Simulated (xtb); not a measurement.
# GFN1-xTB run of C2H9BGeO (SMILES CCO[BH][GeH3])

What is the energy change on altering one bond length of C2H9BGeO at GFN1-xTB? 

The results are computed with xtb 6.7.1.

19 further runs of the same task are left out: 19 set aside as unsound or not needed.

**1. The structure to begin with**

The species is C2H9BGeO (14 atoms), meant as a singlet with charge 0. SMILES: `CCO[BH][GeH3]`. The shape comes from GFN2-xTB, which is rough for such elements, and wasn't checked as a minimum. This is one conformer, not always the lowest.

Bond lengths: C1–C2 1.524 Å, C2–O3 1.414 Å, O3–B4 1.320 Å, B4–Ge5 2.016 Å, C1–H6 1.087 Å, C1–H7 1.088 Å, C1–H8 1.087 Å, C2–H9 1.095 Å, C2–H10 1.097 Å, B4–H11 1.182 Å, Ge5–H12 1.500 Å, Ge5–H13 1.495 Å, Ge5–H14 1.500 Å. Some angles: C1–C2–O3 110.2°, C2–O3–B4 125.6°, O3–B4–Ge5 113.3°, C1–C2–H9 110.3°, C1–C2–H10 110.2°, O3–C2–H9 107.0°, O3–C2–H10 110.0°, C2–C1–H6 110.1°, C2–C1–H7 110.0°, C2–C1–H8 109.9°.

**2. Energy and gradient at GFN1-xTB**

File .CHRG:

```
0
```

File .UHF:

```
0
```

File coord:

```
$coord
     -2.595652215741      2.962939385323      1.816839387999  c
     -1.616490624266      2.349987819540     -0.820367905223  c
      0.430177255010      0.639086478087     -0.668244952190  o
      0.290923336886     -1.824568367849     -1.030297580407  b
      3.609849329566     -3.616595651831     -0.488021771685  ge
     -1.077861986964      3.721891191495      2.974655687296  h
     -3.315014259602      1.257933989380      2.712380598459  h
     -4.107263040090      4.347352744224      1.698448046291  h
     -0.903988286237      4.063213524125     -1.736828383882  h
     -3.133959599602      1.538709496977     -1.976653526359  h
     -1.618285864085     -2.824932686442     -1.618626014787  h
      3.729752452174     -5.317443650301      1.776966166769  h
      5.837042745528     -1.921870366006     -0.103330224495  h
      4.470789654685     -5.375703906723     -2.536900630526  h
$end
```

The run is started by

```sh
$ xtb coord --grad --gfn 1 > coord.out 2> xtb.err
```

The log of the run:

```text
* xtb version 6.7.1
   ID    Z sym.   atoms
    1    6 c      1, 2
    2    8 o      3
    3    5 b      4
    4   32 ge     5
    5    1 h      6-14

           -------------------------------------------------
          |                Calculation Setup                |
           -------------------------------------------------

          program call               : xtb coord --grad --gfn 1
          coordinate file            : coord
          omp threads                :                     1

           -------------------------------------------------
          |                 G F N 1 - x T B                 |
           -------------------------------------------------

      * Hamiltonian:
        H0-scaling (s, p, d)           1.850000    2.250000    2.000000
        zeta-weighting                 0.000000
      * Dispersion:
        s8                             2.400000
        a1                             0.630000
        a2                             5.000000
        s9                             0.000000
      * Repulsion:
        kExp                           1.500000
        rExp                           1.000000
      * Coulomb:
        alpha                          2.000000
        third order                    atomic
        anisotropic                    false
      * Halogen bond correction:
        rad-scale                      1.300000
        damping                        0.440000

          ...................................................
          :                      SETUP                      :
          :.................................................:
          :  # basis functions                  44          :
          :  # atomic orbitals                  43          :
          :  # shells                           29          :
          :  # electrons                        30          :
          :  # halogen bonds                     0          :
          :  max. iterations                   250          :
          :  Hamiltonian                  GFN1-xTB          :
          :  restarted?                      false          :
          :  GBSA solvation                  false          :
          :  PC potential                    false          :
          :  electronic temp.          300.0000000     K    :
          :  accuracy                    1.0000000          :
          :  -> integral cutoff          0.2500000E+02      :
          :  -> integral neglect         0.1000000E-07      :
          :  -> SCF convergence          0.1000000E-05 Eh   :
          :  -> wf. convergence          0.2000000E-04 e    :
          :  Broyden damping             0.4000000          :
          :  net charge                          0          :
          :  unpaired electrons                  0          :
          ...................................................

 iter      E             dE          RMSdq      gap      omega  full diag
   1    -16.9456903 -0.169457E+02  0.713E+00    4.88       0.0  T
   2    -17.0389054 -0.932150E-01  0.412E+00    3.97       1.0  T
   3    -17.0288923  0.100131E-01  0.149E+00    3.90       1.0  T
   4    -17.0518672 -0.229749E-01  0.374E-01    3.79       1.0  T
   5    -17.0530889 -0.122179E-02  0.600E-02    3.90       1.0  T
   6    -17.0531068 -0.178052E-04  0.297E-02    3.89       1.0  T
   7    -17.0531102 -0.344428E-05  0.140E-02    3.90       1.9  T
   8    -17.0531108 -0.629393E-06  0.278E-03    3.89       9.6  T
   9    -17.0531108 -0.187796E-07  0.323E-04    3.89      82.9  T
  10    -17.0531108 -0.874877E-09  0.736E-05    3.89     363.4  T
  11    -17.0531108 -0.397584E-10  0.176E-05    3.89    1516.4  T

   *** convergence criteria satisfied after 11 iterations ***

         #    Occupation            Energy/Eh            Energy/eV
      -------------------------------------------------------------
         1        2.0000           -0.8218135             -22.3627
       ...           ...                  ...                  ...
         9        2.0000           -0.5335789             -14.5194
        10        2.0000           -0.5194322             -14.1345
        11        2.0000           -0.5058588             -13.7651
        12        2.0000           -0.4929778             -13.4146
        13        2.0000           -0.4675153             -12.7217
        14        2.0000           -0.4668423             -12.7034
        15        2.0000           -0.4304780             -11.7139 (HOMO)
        16                         -0.2873449              -7.8191 (LUMO)
        17                         -0.2299908              -6.2584
        18                         -0.2269711              -6.1762
        19                         -0.1714326              -4.6649
        20                         -0.1560065              -4.2452
       ...                                ...                  ...
        43                          0.6761063              18.3978
      -------------------------------------------------------------
                  HL-Gap            0.1431332 Eh            3.8949 eV
             Fermi-level           -0.3589114 Eh           -9.7665 eV

 SCC (total)                   0 d,  0 h,  0 min,  0.019 sec
 SCC setup                      ...        0 min,  0.000 sec (  0.585%)
 Dispersion                     ...        0 min,  0.000 sec (  0.321%)
 classical contributions        ...        0 min,  0.000 sec (  0.139%)
 integral evaluation            ...        0 min,  0.004 sec ( 20.066%)
 iterations                     ...        0 min,  0.006 sec ( 30.211%)
 molecular gradient             ...        0 min,  0.009 sec ( 47.457%)
 printout                       ...        0 min,  0.000 sec (  1.134%)

         :::::::::::::::::::::::::::::::::::::::::::::::::::::
         ::                     SUMMARY                     ::
         :::::::::::::::::::::::::::::::::::::::::::::::::::::
         :: total energy             -16.881227331270 Eh    ::
         :: gradient norm              0.032556807430 Eh/a0 ::
         :: HOMO-LUMO gap              3.894852152220 eV    ::
         ::.................................................::
         :: SCC energy               -17.053110846218 Eh    ::
         :: -> electrostatic           0.048852574643 Eh    ::
         :: repulsion energy           0.176074845519 Eh    ::
         :: dispersion energy         -0.004191330571 Eh    ::
         :: halogen bond corr.         0.000000000000 Eh    ::
         :: add. restraining           0.000000000000 Eh    ::
         :: total charge              -0.000000000000 e     ::
         :::::::::::::::::::::::::::::::::::::::::::::::::::::

           -------------------------------------------------
          |                Property Printout                |
           -------------------------------------------------

    * Orbital Energies and Occupations

         #    Occupation            Energy/Eh            Energy/eV
      -------------------------------------------------------------
         1        2.0000           -0.8218135             -22.3627
       ...           ...                  ...                  ...
         3        2.0000           -0.6618015             -18.0085
         4        2.0000           -0.6465252             -17.5928
         5        2.0000           -0.6410963             -17.4451
         6        2.0000           -0.6180396             -16.8177
         7        2.0000           -0.5903438             -16.0641
         8        2.0000           -0.5582214             -15.1900
         9        2.0000           -0.5335789             -14.5194
        10        2.0000           -0.5194322             -14.1345
        11        2.0000           -0.5058588             -13.7651
        12        2.0000           -0.4929778             -13.4146
        13        2.0000           -0.4675153             -12.7217
        14        2.0000           -0.4668423             -12.7034
        15        2.0000           -0.4304780             -11.7139 (HOMO)
        16                         -0.2873449              -7.8191 (LUMO)
        17                         -0.2299908              -6.2584
        18                         -0.2269711              -6.1762
        19                         -0.1714326              -4.6649
        20                         -0.1560065              -4.2452
        21                         -0.1476448              -4.0176
        22                         -0.1320269              -3.5926
        23                         -0.1075873              -2.9276
        24                         -0.0964635              -2.6249
        25                         -0.0803779              -2.1872
        26                         -0.0715082              -1.9458
       ...                                ...                  ...
        43                          0.6761063              18.3978
      -------------------------------------------------------------
                  HL-Gap            0.1431332 Eh            3.8949 eV
             Fermi-level           -0.3589114 Eh           -9.7665 eV

  Mulliken/CM5 charges         n(s)   n(p)   n(d)
     1c    -0.09789 -0.24636   1.013  3.085  0.000
     2c     0.19934  0.12351   0.996  2.805  0.000
     3o    -0.39902 -0.42838   1.666  4.733  0.000
     4b     0.35927  0.15605   0.957  1.684  0.000
     5ge   -0.05198 -0.19602   1.449  2.342  0.261
     6h     0.04973  0.10406   0.950  0.000  0.000
     7h     0.04310  0.09760   0.957  0.000  0.000
     8h     0.03778  0.08993   0.962  0.000  0.000
     9h     0.03740  0.10063   0.963  0.000  0.000
    10h     0.02336  0.08773   0.977  0.000  0.000
    11h    -0.07507  0.03876   1.075  0.000  0.000
    12h    -0.04463  0.02106   1.045  0.000  0.000
    13h    -0.03634  0.03080   1.036  0.000  0.000
    14h    -0.04503  0.02062   1.045  0.000  0.000

Wiberg/Mayer (AO) data.
largest (>0.10) Wiberg bond orders for each atom

 ---------------------------------------------------------------------------
     #   Z sym  total        # sym  WBO       # sym  WBO       # sym  WBO
 ---------------------------------------------------------------------------
     1   6 c    3.994 --     2 c    1.007     8 h    0.986     7 h    0.985
                             6 h    0.985
     2   6 c    3.900 --     1 c    1.007     9 h    0.975    10 h    0.973
                             3 o    0.907
     3   8 o    2.330 --     4 b    1.274     2 c    0.907
     4   5 b    3.226 --     3 o    1.274     5 ge   0.937    11 h    0.873
     5  32 ge   3.929 --     4 b    0.937    13 h    0.929    14 h    0.927
                            12 h    0.926
     6   1 h    1.003 --     1 c    0.985
     7   1 h    1.004 --     1 c    0.985
     8   1 h    1.002 --     1 c    0.986
     9   1 h    1.014 --     2 c    0.975
    10   1 h    1.011 --     2 c    0.973
    11   1 h    0.991 --     4 b    0.873
    12   1 h    0.994 --     5 ge   0.926
    13   1 h    0.995 --     5 ge   0.929
    14   1 h    0.994 --     5 ge   0.927
 ---------------------------------------------------------------------------

Topologies differ in total number of bonds
Writing topology from bond orders to xtbtopo.mol

 dipole moment from electron density (au)
     X       Y       Z
  -1.4900   1.0355  -0.1117  total (Debye):    4.621

           -------------------------------------------------
          | TOTAL ENERGY              -16.881227331270 Eh   |
          | GRADIENT NORM               0.032556807430 Eh/α |
          | HOMO-LUMO GAP               3.894852152220 eV   |
           -------------------------------------------------

------------------------------------------------------------------------
------------------------------------------------------------------------
 total:
 * wall-time:     0 d,  0 h,  0 min,  0.028 sec
 *  cpu-time:     0 d,  0 h,  0 min,  0.028 sec
 * ratio c/w:     0.999 speedup
 SCF:
 * wall-time:     0 d,  0 h,  0 min,  0.019 sec
 *  cpu-time:     0 d,  0 h,  0 min,  0.019 sec
 * ratio c/w:     1.000 speedup
```

Standard error:

```text
normal termination of xtb
```

It took 0.055 s on 1 thread of Intel Xeon Platinum 8259CL at 2.50GHz (Skylake/Cascade Lake), shared host.

[end of part 1 of 2]
